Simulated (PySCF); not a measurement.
# C3H6AlBrO: core binding energies at several levels of theory

How much do the core binding energies of C3H6AlBrO (`CO/C=[CH]/[AlH][Br]`) depend on the level of theory, and what does each level cost?

The runs use PySCF 2.14.0, with density-fitted response routines of our own; the level of theory stands in each step. All values are computed, except where a source is named. Atoms count from 0, in the outputs and in this text.

**1. The molecule as given**

12 atoms, charge 0, multiplicity 1; geometry from: PBE0-D3(BJ)/def2-SVP.

Bonds of the start (Å): C0–O1 1.41, O1–C2 1.33, C2–C3 1.35, C3–Al4 1.91, Al4–Br5 2.27, C0–H6 1.10, C0–H7 1.10, C0–H8 1.10, C2–H9 1.10, C3–H10 1.10, Al4–H11 1.58.

**2. Core-electron binding energies: SCAN, X2C**

What the job is given:

```
{"job": {"kind": "xps"}, "charge": 0, "multiplicity": 1}
C     -2.366474     0.332642     0.097915
O     -1.321698    -0.421089     0.663674
C     -0.074228    -0.092153     0.320683
C      1.007411    -0.789116     0.726816
Al     2.791299    -0.290728     0.273185
Br     3.080361     1.580755    -0.982020
H     -3.300554    -0.021569     0.551709
H     -2.424737     0.185846    -0.994176
H     -2.253875     1.409441     0.311271
H      0.011428     0.799524    -0.320893
H      0.792856    -1.665380     1.353148
H      4.100503    -1.057983     0.709922
```

Method: delta-SCF UKS SCAN, pcX-2 on the ionised atom, pcseg-1 elsewhere, spin-free X2C.

Launch:

```console
$ OMP_NUM_THREADS=1 python probes_run.py task.json out
```

This one command runs all jobs of the session in turn.

Output:

```text
ground state, core basis on atom 0 (C), 162 functions
  cycle   1  E = -3034.52580596  |g| = 6.15e-01
  cycle   2  E = -3034.38740264  |g| = 9.46e-01
  cycle   3  E = -3034.61273634  |g| = 1.66e-01
  cycle   4  E = -3034.61711589  |g| = 8.74e-02
  cycle   5  E = -3034.61879778  |g| = 2.98e-02
  cycle   6  E = -3034.61904760  |g| = 8.89e-03
  cycle   7  E = -3034.61907335  |g| = 1.83e-03
  cycle   8  E = -3034.61907237  |g| = 8.85e-04
  cycle   9  E = -3034.61907326  |g| = 2.25e-04
  E(ground) = -3034.80714630 Eh
hole in C 1s of atom 0
  cycle   1  E = -3023.30594378  |g| = 1.50e+00
  cycle   2  E = -3018.00166795  |g| = 2.98e+00
  cycle   3  E = -3023.08970393  |g| = 1.14e+00
  cycle   4  E = -3023.67968287  |g| = 6.61e-01
  cycle   5  E = -3023.83790877  |g| = 2.11e-01
  cycle   6  E = -3023.85060098  |g| = 1.24e-01
  cycle   7  E = -3023.85948438  |g| = 4.03e-02
  cycle   8  E = -3023.86031977  |g| = 1.08e-02
  cycle   9  E = -3023.86039680  |g| = 4.55e-03
  cycle  10  E = -3023.86041235  |g| = 2.19e-03
  cycle  11  E = -3023.86041973  |g| = 1.13e-03
  cycle  12  E = -3023.86042117  |g| = 5.89e-04
  cycle  13  E = -3023.86041972  |g| = 1.52e-04
  E(ion) = -3024.04756977 Eh   <S^2> = 0.7736   hole on atom = 1.000   binding energy = 292.783 eV
ground state, core basis on atom 1 (O), 162 functions
  cycle   1  E = -3034.64731945  |g| = 9.73e-02
  cycle   2  E = -3034.64621553  |g| = 7.95e-02
  cycle   3  E = -3034.64622437  |g| = 7.84e-02
  cycle   4  E = -3034.64756549  |g| = 1.12e-02
  cycle   5  E = -3034.64759817  |g| = 1.81e-03
  cycle   6  E = -3034.64759956  |g| = 5.44e-04
  cycle   7  E = -3034.64760034  |g| = 6.50e-05
  E(ground) = -3034.83456886 Eh
hole in O 1s of atom 1
  cycle   1  E = -3013.99335177  |g| = 2.23e+00
  cycle   2  E = -3010.24622609  |g| = 3.09e+00
  cycle   3  E = -3014.04949136  |g| = 1.08e+00
  cycle   4  E = -3014.67533653  |g| = 5.37e-01
  cycle   5  E = -3014.75779075  |g| = 3.62e-01
  cycle   6  E = -3014.82938118  |g| = 7.99e-02
  cycle   7  E = -3014.83232362  |g| = 1.62e-02
  cycle   8  E = -3014.83244767  |g| = 5.67e-03
  cycle   9  E = -3014.83247212  |g| = 2.42e-03
  cycle  10  E = -3014.83247330  |g| = 1.07e-03
  cycle  11  E = -3014.83247917  |g| = 8.50e-04
  cycle  12  E = -3014.83248309  |g| = 6.33e-04
  cycle  13  E = -3014.83248817  |g| = 3.88e-04
  E(ion) = -3015.01907313 Eh   <S^2> = 0.7637   hole on atom = 1.000   binding energy = 539.207 eV
ground state, core basis on atom 2 (C), 162 functions
  cycle   1  E = -3034.62038667  |g| = 8.59e-02
  cycle   2  E = -3034.61726141  |g| = 1.39e-01
  cycle   3  E = -3034.62094286  |g| = 3.06e-02
  cycle   4  E = -3034.62106796  |g| = 1.99e-02
  cycle   5  E = -3034.62117923  |g| = 1.16e-03
  cycle   6  E = -3034.62117680  |g| = 2.49e-04
  E(ground) = -3034.80986797 Eh
hole in C 1s of atom 2
  cycle   1  E = -3023.29845614  |g| = 1.51e+00
  cycle   2  E = -3018.55150963  |g| = 3.02e+00
  cycle   3  E = -3023.36067910  |g| = 9.14e-01
  cycle   4  E = -3023.72398744  |g| = 6.32e-01
  cycle   5  E = -3023.77662507  |g| = 4.22e-01
  cycle   6  E = -3023.85917063  |g| = 1.91e-01
  cycle   7  E = -3023.88012457  |g| = 5.79e-02
  cycle   8  E = -3023.88208483  |g| = 1.51e-02
  cycle   9  E = -3023.88234343  |g| = 8.85e-03
  cycle  10  E = -3023.88255611  |g| = 5.88e-03
  cycle  11  E = -3023.88271120  |g| = 3.96e-03
  cycle  12  E = -3023.88275493  |g| = 2.19e-03
  cycle  13  E = -3023.88276402  |g| = 7.87e-04
  cycle  14  E = -3023.88276275  |g| = 4.41e-04
  E(ion) = -3024.06964242 Eh   <S^2> = 0.8691   hole on atom = 1.000   binding energy = 292.256 eV
ground state, core basis on atom 3 (C), 162 functions
  cycle   1  E = -3034.61981888  |g| = 6.15e-02
  cycle   2  E = -3034.61923302  |g| = 5.33e-02
  cycle   3  E = -3034.61944205  |g| = 4.49e-02
  cycle   4  E = -3034.61998187  |g| = 1.17e-02
  cycle   5  E = -3034.62000698  |g| = 1.14e-03
  cycle   6  E = -3034.62001007  |g| = 2.94e-04
  E(ground) = -3034.80889560 Eh
hole in C 1s of atom 3
  cycle   1  E = -3023.39622206  |g| = 1.51e+00
  cycle   2  E = -3022.33334725  |g| = 2.02e+00
  cycle   3  E = -3023.81703888  |g| = 6.27e-01
  cycle   4  E = -3023.89831213  |g| = 4.81e-01
  cycle   5  E = -3023.98742532  |g| = 9.96e-02
  cycle   6  E = -3023.99092983  |g| = 3.55e-02
  cycle   7  E = -3023.99170827  |g| = 9.02e-03
  cycle   8  E = -3023.99176114  |g| = 4.63e-03
  cycle   9  E = -3023.99177763  |g| = 1.75e-03
  cycle  10  E = -3023.99178099  |g| = 8.22e-04
  cycle  11  E = -3023.99178259  |g| = 3.95e-04
  E(ion) = -3024.17939314 Eh   <S^2> = 0.7802   hole on atom = 1.000   binding energy = 289.243 eV
ground state, core basis on atom 4 (Al), 173 functions
  cycle   1  E = -3034.68991629  |g| = 2.41e-01
  cycle   2  E = -3034.68957534  |g| = 5.65e-02
  cycle   3  E = -3034.68777606  |g| = 9.32e-02
  cycle   4  E = -3034.69010262  |g| = 2.18e-02
  cycle   5  E = -3034.69019719  |g| = 3.94e-03
  cycle   6  E = -3034.69020184  |g| = 5.99e-04
  cycle   7  E = -3034.69020382  |g| = 1.60e-04
  E(ground) = -3034.84107747 Eh
hole in Al 1s of atom 4
  cycle   1  E = -2976.08799049  |g| = 3.97e+00
  cycle   2  E = -2975.29852296  |g| = 2.36e+00
  cycle   3  E = -2975.68012001  |g| = 1.52e+00
  cycle   4  E = -2976.97416004  |g| = 5.08e-01
  cycle   5  E = -2977.00629477  |g| = 3.82e-01
  cycle   6  E = -2977.09523264  |g| = 1.12e-01
  cycle   7  E = -2977.10200112  |g| = 4.70e-02
  cycle   8  E = -2977.10332830  |g| = 9.42e-03
  cycle   9  E = -2977.10338545  |g| = 4.42e-03
  cycle  10  E = -2977.10339938  |g| = 2.49e-03
  cycle  11  E = -2977.10340111  |g| = 5.90e-04
  cycle  12  E = -2977.10340141  |g| = 2.02e-04
  E(ion) = -2977.25584713 Eh   <S^2> = 0.7529   hole on atom = 1.000   binding energy = 1566.974 eV
hole in Al 2p of atom 4
  cycle   1  E = -3031.42462152  |g| = 1.07e+00
  cycle   2  E = -3030.59680671  |g| = 1.41e+00
  cycle   3  E = -3031.40393796  |g| = 7.36e-01
  cycle   4  E = -3031.69970621  |g| = 1.70e-01
  cycle   5  E = -3031.69887842  |g| = 1.63e-01
  cycle   6  E = -3031.71468175  |g| = 4.86e-02
  cycle   7  E = -3031.71597966  |g| = 1.82e-02
  cycle   8  E = -3031.71618769  |g| = 6.84e-03
  cycle   9  E = -3031.71622711  |g| = 1.59e-03
  cycle  10  E = -3031.71623146  |g| = 7.72e-04
  cycle  11  E = -3031.71623066  |g| = 3.39e-04
  E(ion) = -3031.87167039 Eh   <S^2> = 0.7612   hole on atom = 1.004   binding energy = 80.802 eV
  2p3/2 = 80.383 eV   2p1/2 = 80.923 eV
```

Run time: 48 s. Hardware: 1 thread of Arm Neoverse V1, shared host; peak memory 0.58 GiB.

The holes in one table. −ε is the ground-state orbital energy:

| hole | stands for | environment | ΔSCF (eV; 2p as the shell's mean) | −ε (eV) | ⟨S²⟩ |
| --- | --- | --- | --- | --- | --- |
| C1s on C0 | C0 | methyl carbon bonded to O | 292.78 | 275.5 | 0.774 |
| O1s on O1 | O1 | ether oxygen | 539.21 | 518.0 | 0.764 |
| C1s on C2 | C2 | alkene carbon bearing oxygen | 292.26 (doubtful) | 275.7 | 0.869 |
| C1s on C3 | C3 | β carbon of an enol-ether or enamine type C=C | 289.24 | 273.1 | 0.780 |
| Al1s on Al4 | Al4 | aluminium bonded to C, Br, H | 1566.97 | 1518.6 | 0.753 |
| Al2p on Al4 | Al4 | aluminium bonded to C, Br, H | 80.56 | 71.1 | 0.761 |

Doubtful: the ion did not converge, its hole moved, or its ⟨S²⟩ is well above 0.75.

With the spin-orbit splitting: Al4 2p3/2 80.38, 2p1/2 80.92 eV. The table gives each 2p level as the mean over the whole 2p shell (two parts 2p3/2, one part 2p1/2), which differs a little from the single hole in the log.

**3. Core-electron binding energies: B3LYP, X2C**

The job, as its differences from that of step 2:

```diff
@@ -1,2 +1,2 @@
-{"job": {"kind": "xps"}, "charge": 0, "multiplicity": 1}
+{"job": {"kind": "xps", "xc": "B3LYP"}, "charge": 0, "multiplicity": 1}
 C     -2.366474     0.332642     0.097915
```

Level: delta-SCF UKS B3LYP, pcX-2 on the ionised atom, pcseg-1 elsewhere, spin-free X2C.

Output:

```text
ground state, core basis on atom 0 (C), 162 functions
  cycle   1  E = -3034.72012624  |g| = 5.99e-01
  cycle   2  E = -3034.63511857  |g| = 8.64e-01
  cycle   3  E = -3034.80246167  |g| = 1.12e-01
  cycle   4  E = -3034.80442395  |g| = 5.09e-02
  cycle   5  E = -3034.80495837  |g| = 1.88e-02
  cycle   6  E = -3034.80504785  |g| = 4.45e-03
  cycle   7  E = -3034.80505052  |g| = 8.61e-04
  cycle   8  E = -3034.80505446  |g| = 2.52e-04
  E(ground) = -3034.80953279 Eh
hole in C 1s of atom 0
  cycle   1  E = -3023.49513053  |g| = 1.50e+00
  cycle   2  E = -3020.72467939  |g| = 2.44e+00
  cycle   3  E = -3023.55156379  |g| = 9.80e-01
  cycle   4  E = -3023.95986527  |g| = 4.51e-01
  cycle   5  E = -3024.03616558  |g| = 1.21e-01
  cycle   6  E = -3024.04070091  |g| = 6.66e-02
  cycle   7  E = -3024.04304741  |g| = 1.62e-02
  cycle   8  E = -3024.04317276  |g| = 4.42e-03
  cycle   9  E = -3024.04318506  |g| = 1.50e-03
  cycle  10  E = -3024.04318686  |g| = 5.67e-04
  cycle  11  E = -3024.04318754  |g| = 2.60e-04
  E(ion) = -3024.04775528 Eh   <S^2> = 0.7613   hole on atom = 1.000   binding energy = 292.843 eV
ground state, core basis on atom 1 (O), 162 functions
  cycle   1  E = -3034.83229854  |g| = 6.79e-02
  cycle   2  E = -3034.83198513  |g| = 4.89e-02
  cycle   3  E = -3034.83208933  |g| = 4.17e-02
  cycle   4  E = -3034.83242229  |g| = 4.80e-03
  cycle   5  E = -3034.83243034  |g| = 5.57e-04
  cycle   6  E = -3034.83242948  |g| = 1.88e-04
  E(ground) = -3034.83717747 Eh
hole in O 1s of atom 1
  cycle   1  E = -3014.19439248  |g| = 2.24e+00
  cycle   2  E = -3010.94181366  |g| = 2.97e+00
  cycle   3  E = -3014.47175695  |g| = 9.53e-01
  cycle   4  E = -3014.93900311  |g| = 4.24e-01
  cycle   5  E = -3014.99171385  |g| = 2.56e-01
  cycle   6  E = -3015.02479654  |g| = 6.00e-02
  cycle   7  E = -3015.02640059  |g| = 9.07e-03
  cycle   8  E = -3015.02644285  |g| = 2.81e-03
  cycle   9  E = -3015.02644840  |g| = 9.03e-04
  cycle  10  E = -3015.02645201  |g| = 3.03e-04
  E(ion) = -3015.03123493 Eh   <S^2> = 0.7572   hole on atom = 1.000   binding energy = 538.947 eV
ground state, core basis on atom 2 (C), 162 functions
  cycle   1  E = -3034.80676137  |g| = 6.26e-02
  cycle   2  E = -3034.80598457  |g| = 8.08e-02
  cycle   3  E = -3034.80713839  |g| = 1.56e-02
  cycle   4  E = -3034.80716674  |g| = 8.80e-03
  cycle   5  E = -3034.80718592  |g| = 6.49e-04
  cycle   6  E = -3034.80718480  |g| = 2.02e-04
  E(ground) = -3034.81182459 Eh
hole in C 1s of atom 2
  cycle   1  E = -3023.48894975  |g| = 1.52e+00
  cycle   2  E = -3020.71027496  |g| = 2.58e+00
  cycle   3  E = -3023.86896084  |g| = 5.30e-01
  cycle   4  E = -3023.98867028  |g| = 3.77e-01
  cycle   5  E = -3024.04850817  |g| = 1.76e-01
  cycle   6  E = -3024.06166657  |g| = 7.78e-02
  cycle   7  E = -3024.06412414  |g| = 1.45e-02
  cycle   8  E = -3024.06426454  |g| = 4.45e-03
  cycle   9  E = -3024.06430711  |g| = 2.74e-03
  cycle  10  E = -3024.06433669  |g| = 1.89e-03
  cycle  11  E = -3024.06435707  |g| = 8.19e-04
  cycle  12  E = -3024.06436093  |g| = 2.24e-04
  E(ion) = -3024.06902988 Eh   <S^2> = 0.7906   hole on atom = 1.000   binding energy = 292.326 eV
ground state, core basis on atom 3 (C), 162 functions
  cycle   1  E = -3034.80591180  |g| = 4.37e-02
  cycle   2  E = -3034.80576743  |g| = 2.94e-02
  cycle   3  E = -3034.80581891  |g| = 2.57e-02
  cycle   4  E = -3034.80598564  |g| = 4.77e-03
  cycle   5  E = -3034.80599000  |g| = 5.06e-04
  cycle   6  E = -3034.80599095  |g| = 1.11e-04
  E(ground) = -3034.81066691 Eh
hole in C 1s of atom 3
  cycle   1  E = -3023.58574261  |g| = 1.52e+00
  cycle   2  E = -3022.76085116  |g| = 1.93e+00
  cycle   3  E = -3024.07101938  |g| = 4.92e-01
  cycle   4  E = -3024.11653989  |g| = 3.83e-01
  cycle   5  E = -3024.17192459  |g| = 6.46e-02
  cycle   6  E = -3024.17346057  |g| = 2.03e-02
  cycle   7  E = -3024.17369779  |g| = 3.80e-03
  cycle   8  E = -3024.17370977  |g| = 1.82e-03
  cycle   9  E = -3024.17371385  |g| = 7.88e-04
  cycle  10  E = -3024.17371415  |g| = 2.88e-04
  E(ion) = -3024.17836694 Eh   <S^2> = 0.7658   hole on atom = 1.000   binding energy = 289.320 eV
ground state, core basis on atom 4 (Al), 173 functions
  cycle   1  E = -3034.84877420  |g| = 1.37e-01
  cycle   2  E = -3034.84881785  |g| = 3.26e-02
  cycle   3  E = -3034.84883642  |g| = 2.34e-02
  cycle   4  E = -3034.84893921  |g| = 7.14e-03
  cycle   5  E = -3034.84895358  |g| = 1.77e-03
  cycle   6  E = -3034.84895522  |g| = 1.92e-04
  E(ground) = -3034.85278341 Eh
hole in Al 1s of atom 4
  cycle   1  E = -2976.27392639  |g| = 4.02e+00
  cycle   2  E = -2975.77508131  |g| = 2.26e+00
  cycle   3  E = -2976.37698187  |g| = 1.23e+00
  cycle   4  E = -2977.20045794  |g| = 4.83e-01
  cycle   5  E = -2977.26531868  |g| = 2.60e-01
  cycle   6  E = -2977.30104239  |g| = 6.45e-02
  cycle   7  E = -2977.30302360  |g| = 2.58e-02
  cycle   8  E = -2977.30336275  |g| = 5.06e-03
  cycle   9  E = -2977.30338227  |g| = 1.28e-03
  cycle  10  E = -2977.30338030  |g| = 4.55e-04
  E(ion) = -2977.30722515 Eh   <S^2> = 0.7526   hole on atom = 1.000   binding energy = 1565.894 eV
hole in Al 2p of atom 4
  cycle   1  E = -3031.59147450  |g| = 1.08e+00
  cycle   2  E = -3031.09130896  |g| = 1.25e+00
  cycle   3  E = -3031.69372555  |g| = 5.70e-01
  cycle   4  E = -3031.87129238  |g| = 1.31e-01
  cycle   5  E = -3031.87361868  |g| = 9.83e-02
  cycle   6  E = -3031.87885000  |g| = 2.30e-02
  cycle   7  E = -3031.87913840  |g| = 7.25e-03
  cycle   8  E = -3031.87917633  |g| = 1.44e-03
  cycle   9  E = -3031.87917850  |g| = 6.31e-04
  cycle  10  E = -3031.87917864  |g| = 3.40e-04
  E(ion) = -3031.88305857 Eh   <S^2> = 0.7584   hole on atom = 1.003   binding energy = 80.810 eV
  2p3/2 = 80.537 eV   2p1/2 = 80.988 eV
```

Run time: 80 s. Hardware: 1 thread of Arm Neoverse V1, shared host; peak memory 0.76 GiB.

Binding energies by hole, beside the orbital energy of the ground state; the difference holds orbital relaxation and, for a density functional, its self-interaction error:

```
       hole  stands for                                    environment  ΔSCF (eV; 2p as the shell's mean)  −ε (eV)   ⟨S²⟩
  C1s on C0          C0                      methyl carbon bonded to O                             292.84    278.9  0.761
  O1s on O1          O1                                   ether oxygen                             538.95    522.2  0.757
  C1s on C2          C2                   alkene carbon bearing oxygen                             292.33    279.1  0.791
  C1s on C3          C3  β carbon of an enol-ether or enamine type C=C                             289.32    276.4  0.766
Al1s on Al4         Al4                   aluminium bonded to C, Br, H                            1565.89   1527.7  0.753
Al2p on Al4         Al4                   aluminium bonded to C, Br, H                              80.69     73.3  0.758
```

With the spin-orbit splitting: Al4 2p3/2 80.54, 2p1/2 80.99 eV. The table gives each 2p level as the mean over the whole 2p shell (two parts 2p3/2, one part 2p1/2), which differs a little from the single hole in the log.

(Part 1 of 4 ends here.)
